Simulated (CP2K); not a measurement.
**[C3HNiO3]− ([NiH(CO)3]-): IPEA1-xTB**

What is the vertical ionisation energy of [C3HNiO3]− ([NiH(CO)3]-) at IPEA1-xTB? 

Program for the calculation: CP2K 2026.2.

4 further runs of the same task are left out: 2 that didn't finish, 2 set aside as unsound or not needed.

### Step 1. The structure to begin with

[C3HNiO3]−: 8 atoms, total charge -1, spin state singlet. SMILES: `[H][Ni-](<-[C-]#[O+])(<-[C-]#[O+])<-[C-]#[O+]`. Geometry: a GFN2-xTB relaxation, a rough one for these elements and not checked as a minimum.

Bond lengths: Ni1–C3 1.746 Å, C3–O4 1.154 Å, Ni1–C5 1.746 Å, C5–O6 1.154 Å, Ni1–C7 1.746 Å, C7–O8 1.154 Å, Ni1–H2 1.564 Å. Angles: Ni1–C3–O4 177.2°, C3–Ni1–C5 114.0°, C3–Ni1–C7 114.8°, C5–Ni1–C7 114.5°, Ni1–C5–O6 177.1°, Ni1–C7–O8 177.1°, H2–Ni1–C3 103.9°, H2–Ni1–C5 104.0°, H2–Ni1–C7 103.7°.

### Step 2. Energy and forces at IPEA1-xTB

run.inp

```
&GLOBAL
  PROJECT_NAME run
  RUN_TYPE ENERGY_FORCE
  PRINT_LEVEL MEDIUM
&END

&FORCE_EVAL
  METHOD QUICKSTEP
  &DFT
    CHARGE -1
    MULTIPLICITY 1
    &QS
      METHOD XTB
      EPS_DEFAULT 1.0E-10
      &XTB
        GFN_TYPE TBLITE
        &TBLITE
          METHOD IPEA1
        &END
        CHECK_ATOMIC_CHARGES F
      &END
    &END
    &POISSON
      PERIODIC NONE
      POISSON_SOLVER ANALYTIC
    &END
    # self-consistent field
    &SCF
      SCF_GUESS ATOMIC
      EPS_SCF 1.0E-06
      MAX_SCF 150
      ADDED_MOS 2
      &DIAGONALIZATION
        ALGORITHM STANDARD
      &END
      &MIXING
        METHOD DIRECT_P_MIXING
        ALPHA 0.4
      &END
      &SMEAR ON
        METHOD FERMI_DIRAC
        ELECTRONIC_TEMPERATURE [K] 300
      &END
    &END
    # extra output
    &PRINT
      &MOMENTS
        PERIODIC F
        REFERENCE COM
        MAX_MOMENT 1
      &END
      &MO ON
        ENERGIES T
        OCCUPATION_NUMBERS T
        NDIGITS 6
        &EACH
          QS_SCF 0
        &END
        ADD_LAST NUMERIC
      &END
      &HIRSHFELD OFF
      &END
    &END
  &END
  &SUBSYS
    &CELL
      ABC [angstrom] 16.3 16.8 14.7
      PERIODIC NONE
    &END
    &COORD
      Ni     7.437005     8.496375     7.140105
      H      7.365195     8.762795     8.679995
      C      9.149545     8.418055     6.806475
      O     10.290425     8.384935     6.637755
      C      6.637075     9.878345     6.433415
      O      6.099295    10.812015     6.020005
      C      6.583285     6.986315     6.940245
      O      6.009575     5.987985     6.866365
    &END
  &END
  &PRINT
    &FORCES ON
    &END
  &END
&END
```

Launch:

```bash
$ OMP_NUM_THREADS=1 cp2k.psmp run.inp > run.out
```

Standard output:

```text
CP2K| version string:                                       CP2K version 2026.2
[...]
 GLOBAL| Method name                                                        CP2K
[...]
 GLOBAL| Run type                                                   ENERGY_FORCE
[...]
                             - Atoms:                                          8
[...]
                             - Spherical basis functions:                     41
[...]
 Number of electrons:                                                         42
[...]
  *** SCF run converged in    18 steps ***
[...]
  Fermi energy:                                                -0.11760297405071
[...]
 TB_DIPOLE| Moment [Debye]          0.05672681      -0.20425801      -1.11998800
 TB_DIPOLE| Derivative [a.u.]       0.00000000       0.00000000       0.00000000
[...]
 ENERGY| Total FORCE_EVAL ( QS ) energy [hartree]            -25.794768974142873
 FORCES| Atomic forces [hartree/bohr]
 FORCES|   Atom     x               y               z               |f|
 FORCES|      1  7.90390026E-04 -2.31030820E-03 -1.41990345E-02   1.44074571E-02
 FORCES|      2  4.75648603E-04 -1.77087780E-03 -1.06617514E-02   1.08182805E-02
 FORCES|      3 -1.42285575E-02  1.43095258E-03  6.07347189E-03   1.55366192E-02
 FORCES|      4 -1.64640916E-02  9.04483798E-05  7.51370428E-04   1.64814760E-02
 FORCES|      5  5.96316902E-03 -1.02557821E-02  9.24709690E-03   1.50415841E-02
 FORCES|      6  8.19979670E-03 -1.43060311E-02  4.38193783E-03   1.70616696E-02
 FORCES|      7  6.90583389E-03  1.29836031E-02  5.09346591E-03   1.55630294E-02
 FORCES|      8  8.35781092E-03  1.41379951E-02 -6.86557031E-04   1.64379825E-02
 FORCES| Sum     4.57966998E-16  1.37043155E-16  9.95297594E-17
 FORCES| Total atomic force                                       4.88283494E-16
[...]
```

Run time: 0.44 s. Hardware: 1 thread of Arm Neoverse N1, shared host; peak memory 0.14 GiB.

### Step 3. Doublet neutral C3HNiO3 at the same level

qs.inp

```
&GLOBAL
   PROJECT_NAME qs
   RUN_TYPE ENERGY_FORCE
   PRINT_LEVEL MEDIUM
&END GLOBAL

&FORCE_EVAL
   METHOD QS
   &DFT
      MULTIPLICITY 2
      UKS T
      &QS
         METHOD XTB
         EPS_DEFAULT 1.0E-10
         &XTB
            GFN_TYPE TBLITE
            &TBLITE
               METHOD IPEA1
            &END TBLITE
            CHECK_ATOMIC_CHARGES F
         &END XTB
      &END QS
      &POISSON
         PERIODIC NONE
         POISSON_SOLVER ANALYTIC
      &END POISSON
      &SCF
         SCF_GUESS ATOMIC
         EPS_SCF 1.0E-06
         MAX_SCF 150
         ADDED_MOS 8
         &DIAGONALIZATION
            ALGORITHM STANDARD
         &END DIAGONALIZATION
         &MIXING
            METHOD DIRECT_P_MIXING
            ALPHA 0.4
         &END MIXING
         &SMEAR ON
            METHOD FERMI_DIRAC
            ELECTRONIC_TEMPERATURE [K] 300
         &END SMEAR
      &END SCF
      &PRINT
         &MOMENTS
            PERIODIC F
            REFERENCE COM
            MAX_MOMENT 1
         &END MOMENTS
         &MO ON
            ENERGIES T
            OCCUPATION_NUMBERS T
            NDIGITS 6
            &EACH
               QS_SCF 0
            &END EACH
            ADD_LAST NUMERIC
         &END MO
         &HIRSHFELD OFF
         &END HIRSHFELD
      &END PRINT
   &END DFT
   &SUBSYS
      # vacuum box
      &CELL
         ABC 16.3 16.8 14.7
         PERIODIC NONE
      &END CELL
      &COORD
         Ni     7.437005     8.496375     7.140105
         H      7.365195     8.762795     8.679995
         C      9.149545     8.418055     6.806475
         O     10.290425     8.384935     6.637755
         C      6.637075     9.878345     6.433415
         O      6.099295    10.812015     6.020005
         C      6.583285     6.986315     6.940245
         O      6.009575     5.987985     6.866365
      &END COORD
   &END SUBSYS
   &PRINT
      &FORCES ON
      &END FORCES
   &END PRINT
&END FORCE_EVAL
```

Launch:

```bash
$ OMP_NUM_THREADS=1 cp2k.psmp -i qs.inp > qs.out 2>&1
```

Standard output:

```text
CP2K| version string:                                       CP2K version 2026.2
[...]
 GLOBAL| Method name                                                        CP2K
[...]
 GLOBAL| Run type                                                   ENERGY_FORCE
[...]
                             - Atoms:                                          8
[...]
                             - Spherical basis functions:                     41
[...]
 Number of electrons:                                                         21
[...]
  *** SCF run converged in    21 steps ***
[...]
  Fermi energy:                                                -0.40528516654023
[...]
 TB_DIPOLE| Moment [Debye]          0.00419205      -0.01297919      -0.00796349
 TB_DIPOLE| Derivative [a.u.]       0.00000000       0.00000000       0.00000000
[...]
 ENERGY| Total FORCE_EVAL ( QS ) energy [hartree]            -25.483667099709571
 FORCES| Atomic forces [hartree/bohr]
 FORCES|   Atom     x               y               z               |f|
 FORCES|      1  9.93539506E-04 -3.59482151E-03 -1.89842835E-02   1.93471673E-02
 FORCES|      2  1.15904266E-03 -4.48559898E-03 -2.48014450E-02   2.52304509E-02
 FORCES|      3  4.85801626E-02  2.15681038E-03  1.05137826E-02   4.97516196E-02
 FORCES|      4 -5.89702306E-02  6.35056313E-04  3.61827614E-03   5.90845438E-02
 FORCES|      5 -2.44428304E-02  4.41938764E-02 -5.53732852E-04   5.05060124E-02
 FORCES|      6  2.84104579E-02 -4.98330743E-02  1.65857326E-02   5.97124437E-02
 FORCES|      7 -2.57525440E-02 -3.98714462E-02  1.50902449E-02   4.98060362E-02
 FORCES|      8  3.00224024E-02  5.07991980E-02 -1.46857492E-03   5.90259254E-02
 FORCES| Sum     2.08166817E-16  2.56739074E-16 -3.92481186E-17
 FORCES| Total atomic force                                       3.32849502E-16
[...]
```

Run time: 0.48 s. Hardware: 1 thread of Arm Neoverse N1, shared host; peak memory 0.14 GiB.

### Step 4. Summary of results

At IPEA1-xTB:

| quantity | value |
| --- | --- |
| singlet [C3HNiO3]−: total energy | -25.79477 Eh |
| singlet [C3HNiO3]−: HOMO energy | -6.16 eV |
| singlet [C3HNiO3]−: LUMO energy | -2.32 eV |
| singlet [C3HNiO3]−: HOMO–LUMO gap | 3.84 eV |
| singlet [C3HNiO3]−: largest force on an atom | 0.877 eV/Å |
| doublet neutral C3HNiO3: total energy | -25.48367 Eh |
| doublet neutral C3HNiO3: dipole moment (from atomic charges alone) | 0.02 D |
| doublet neutral C3HNiO3: HOMO energy (highest over α and β) | -11.11 eV |
| doublet neutral C3HNiO3: LUMO energy (lowest over α and β) | -10.96 eV |
| doublet neutral C3HNiO3: largest force on an atom | 3.071 eV/Å |
| vertical detachment energy (to the doublet neutral) | 8.466 eV |

In words: The vertical ionisation energy comes to 8.47 eV (195 kcal/mol). The largest force (singlet [C3HNiO3]−) is 0.88 eV/Å: the shape isn't a stationary point for this species at this level. No empirical shift is applied, and without it xTB methods put this difference several eV too high.
